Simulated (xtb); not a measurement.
# C3H7O (SMILES CCC[O]): GFN1-xTB

Aim: the electronic atomisation energy of C3H7O at GFN1-xTB, from 4 runs. 

Program for the calculation: xtb 6.7.1.

7 further runs of the same task are left out: 7 set aside as unsound or not needed.

## 1. Starting point

C3H7O has 11 atoms, charge 0, and is taken as a doublet. SMILES: `CCC[O]`. Geometry: relaxed at GFN2-xTB. This is one conformer, not always the lowest.

Bond lengths: C1–C2 1.522 Å, C2–C3 1.531 Å, C3–O4 1.307 Å, C1–H5 1.088 Å, C1–H6 1.087 Å, C1–H7 1.088 Å, C2–H8 1.092 Å, C2–H9 1.092 Å, C3–H10 1.123 Å, C3–H11 1.123 Å. Some angles: C1–C2–C3 112.1°, C2–C3–O4 118.1°, C1–C2–H8 110.3°, C1–C2–H9 110.3°, C3–C2–H8 108.5°, C3–C2–H9 108.5°, C2–C1–H5 110.8°, C2–C1–H6 110.3°, C2–C1–H7 110.8°, C2–C3–H10 109.5°.

## 2. Energy and forces at GFN1-xTB

coord

```
$coord angs
    -0.9752200     0.8312300    -0.2027400  C
    -0.0982100    -0.1014400     0.6211900  C
     1.0116900    -0.7387200    -0.2184100  C
     1.8339500    -1.5645200     0.3741000  O
    -1.4599700     0.2909200    -1.0135400  H
    -1.7484800     1.2717100     0.4209100  H
    -0.3849400     1.6382100    -0.6324800  H
    -0.7016600    -0.8990900     1.0599500  H
     0.3630600     0.4443000     1.4473100  H
     1.5981000     0.0658900    -0.7384600  H
     0.5617000    -1.2384900    -1.1178300  H
$end
```

The run is started by

```sh
$ xtb --grad --gfn 1 -u 1 --json -- coord > coord.out 2> xtb.err
```

The log of the run:

```text
* xtb version 6.7.1
[...]
          :  # basis functions                  30          :
[...]
          :  # electrons                        25          :
[...]
          :  Hamiltonian                  GFN1-xTB          :
[...]
          :  net charge                          0          :
          :  unpaired electrons                  1          :
[...]
   *** convergence criteria satisfied after 10 iterations ***
[...]
         ::                     SUMMARY                     ::
         :::::::::::::::::::::::::::::::::::::::::::::::::::::
         :: total energy             -14.714858107593 Eh    ::
         :: gradient norm              0.009917479873 Eh/a0 ::
         :: HOMO-LUMO gap              7.873037928682 eV    ::
         ::.................................................::
         :: SCC energy               -14.864681192546 Eh    ::
         :: -> electrostatic           0.050618809173 Eh    ::
         :: repulsion energy           0.152593965187 Eh    ::
         :: dispersion energy         -0.002770880233 Eh    ::
         :: halogen bond corr.         0.000000000000 Eh    ::
         :: add. restraining           0.000000000000 Eh    ::
         :: total charge               0.000000000000 e     ::
         :::::::::::::::::::::::::::::::::::::::::::::::::::::
[...]
        13        1.0541           -0.4407934             -11.9946 (HOMO)
        14                         -0.1514646              -4.1216 (LUMO)
[...]
     #   Z sym  total        # sym  WBO       # sym  WBO       # sym  WBO
 ---------------------------------------------------------------------------
     1   6 C    3.995 --     2 C    1.022     5 H    0.987     7 H    0.987
                             6 H    0.984
     2   6 C    3.976 --     1 C    1.022     3 C    0.970     8 H    0.963
                             9 H    0.963
     3   6 C    3.921 --     4 O    1.293     2 C    0.970    10 H    0.821
                            11 H    0.821
     4   8 O    1.590 --     3 C    1.293    11 H    0.101    10 H    0.101
     5   1 H    1.003 --     1 C    0.987
     6   1 H    1.002 --     1 C    0.984
     7   1 H    1.003 --     1 C    0.987
     8   1 H    1.004 --     2 C    0.963
     9   1 H    1.004 --     2 C    0.963
    10   1 H    0.974 --     3 C    0.821     4 O    0.101
[...]
          | TOTAL ENERGY              -14.714858107593 Eh   |
          | GRADIENT NORM               0.009917479873 Eh/α |
          | HOMO-LUMO GAP               7.873037928682 eV   |
           -------------------------------------------------
[...]
```

Standard error:

```text
normal termination of xtb
```

Run time: 0.063 s. Hardware: 1 thread of Intel Xeon Platinum 8175M at 2.50GHz (Skylake/Cascade Lake), shared host.

## 3. The C atom: a single-point energy at GFN1-xTB

input.inp

```
$chrg 0
$spin 2
$end
```

input.xyz

```xyz
1

C      0.00000000     0.00000000     0.00000000
```

Run the same way, it converges to -1.73932 Eh (log not shown).

## 4. The H atom: the energy at GFN1-xTB

geom.xyz

```xyz
1

H      0.000000     0.000000     0.000000
```

Run the same way, it converges to -0.40143 Eh (log not shown).

## 5. The O atom: the energy at GFN1-xTB

xtb.inp

```
$chrg 0
$spin 2
$end
```

geom.xyz

```xyz
1

O      0.00000000     0.00000000     0.00000000
```

Run the same way, it converges to -4.35084 Eh (log not shown).

## 6. Results

At GFN1-xTB:

| quantity | value |
| --- | --- |
| molecule: total energy | -14.71486 Eh |
| molecule: dipole moment | 4.27 D |
| molecule: HOMO energy (partly filled) | -11.99 eV |
| molecule: LUMO energy | -4.12 eV |
| molecule: dispersion energy | -7.27 kJ/mol |
| molecule: largest force on an atom | 0.336 eV/Å |
| C atom: total energy | -1.73932 Eh |
| C atom: dipole moment | 0.00 D |
| C atom: HOMO energy (partly filled) | -10.05 eV |
| C atom: LUMO energy | -10.05 eV |
| H atom: total energy | -0.40143 Eh |
| H atom: dipole moment | 0.00 D |
| H atom: HOMO energy (partly filled) | -10.92 eV |
| O atom: total energy | -4.35084 Eh |
| O atom: dipole moment | 0.00 D |
| O atom: HOMO energy (partly filled) | -17.89 eV |
| electronic atomisation energy | 63.567 eV |

**Reading.** The method runs without spin polarisation, so open shells lack the exchange term that lowers high spin: such energies come out too high. The largest force (molecule) is 0.34 eV/Å: the shape isn't a stationary point for this species at this level. Taking the molecule apart into free atoms costs 63.57 eV (1466 kcal/mol), before zero-point energy and without spin-orbit coupling. Tight-binding and semi-empirical models aren't fitted to free atoms, so this value can be far from the true one.
